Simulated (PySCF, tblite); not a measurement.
**C5H6FNSe: geometry, infrared bands and NMR shifts**

What infrared bands and NMR shifts should C5H6FNSe (`Cc1[se]ncc1CF`) show?

Programs: tblite 0.8.0 and PySCF 2.14.0, with density-fitted response routines of our own. Each step states its level of theory. These are calculated values for one molecule in the gas phase, unless marked as measured. Atoms are numbered from 0 throughout.

## 1. Starting geometry

14 atoms, charge 0, multiplicity 1; geometry from: force field or distance geometry start.

Bonds of the start (Å): C0–C1 1.48, C1–Se2 1.85, Se2–N3 1.86, N3–C4 1.31, C4–C5 1.33, C5–C6 1.52, C6–F7 1.39, C5–C1 1.36, C0–H8 1.11, C0–H9 1.11, C0–H10 1.10, C4–H11 1.14, C6–H12 1.10, C6–H13 1.12.

## 2. Optimising the geometry with GFN2-xTB

The job: settings as JSON, then the geometry in Å.

```
{"job": {"kind": "relax", "xc": "GFN2-xTB", "basis": "xTB"}, "charge": 0, "multiplicity": 1}
C      1.918400    -0.111900     0.305500
C      0.654000     0.632200     0.086200
Se     0.518400     2.472300     0.078400
N     -1.309600     2.385900    -0.246600
C     -1.571200     1.099500    -0.278300
C     -0.614200     0.184200    -0.125900
C     -0.886200    -1.308600    -0.171100
F     -0.940100    -1.837000     1.118400
H      2.655000     0.426300     0.935300
H      2.396200    -0.293700    -0.683200
H      1.710900    -1.065700     0.822800
H     -2.647200     0.773000    -0.468400
H     -1.831900    -1.540100    -0.678100
H     -0.053300    -1.816900    -0.717400
```

Launch:

```console
$ OMP_NUM_THREADS=1 python probes_run.py task.json out
```

The driver reads the jobs from task.json and runs them one after another.

**Question.** This job is followed by: GFN2-xTB harmonic vibrations, gas phase; GIAO PBE0/pcSseg-1 NMR shielding, non-relativistic, gas phase. What will the session give for the following? strongest single infrared mode (GFN2-xTB); zero-point energy (GFN2-xTB); 13C shifts against TMS (PBE0/pcSseg-1); 1H shifts against TMS (PBE0/pcSseg-1, means over atoms taken as alike); 77Se shifts against Me2Se (PBE0/pcSseg-1); 15N shifts against NH3 (PBE0/pcSseg-1); 19F shifts against CFCl3 (PBE0/pcSseg-1).

As calculated:

```
                                                              quantity                                value
                             strongest single infrared mode (GFN2-xTB)                 1437 cm⁻¹, 78 km/mol
                                          zero-point energy (GFN2-xTB)                        62.2 kcal/mol
                                13C shifts against TMS (PBE0/pcSseg-1)  188.9, 165.6, 137.5, 80.4, 16.3 ppm
1H shifts against TMS (PBE0/pcSseg-1, means over atoms taken as alike)                 8.48, 5.87, 3.01 ppm
                             77Se shifts against Me2Se (PBE0/pcSseg-1)                             1058 ppm
                                15N shifts against NH3 (PBE0/pcSseg-1)                            369.5 ppm
                              19F shifts against CFCl3 (PBE0/pcSseg-1)                           -246.6 ppm
```

Relaxing lowered the energy by 0.422 eV in 63 steps; the close pair that moved most is C4–C5, from 1.333 to 1.415 Å. No mode is imaginary among the 36: a minimum at this level. GFN2-xTB is a fitted tight-binding method: band positions and strengths are rough. Its intensities can rank the bands wrongly. At PBE0/pcSseg-1: Shielding is most anisotropic at Se2 (span 926 ppm, paramagnetic term -2298 ppm). NICS(1)zz of -24 ppm above the planar ring from C1 marks a diatropic (aromatic) ring current. Spin-orbit coupling is left out, which matters for shieldings and couplings at and beside the heavy atoms.

Wall times with 14 atoms in the input: PBE0/pcSseg-1 NMR shielding in PySCF, 52 s, on one thread of Arm Neoverse N1. The hosts were shared with other jobs.
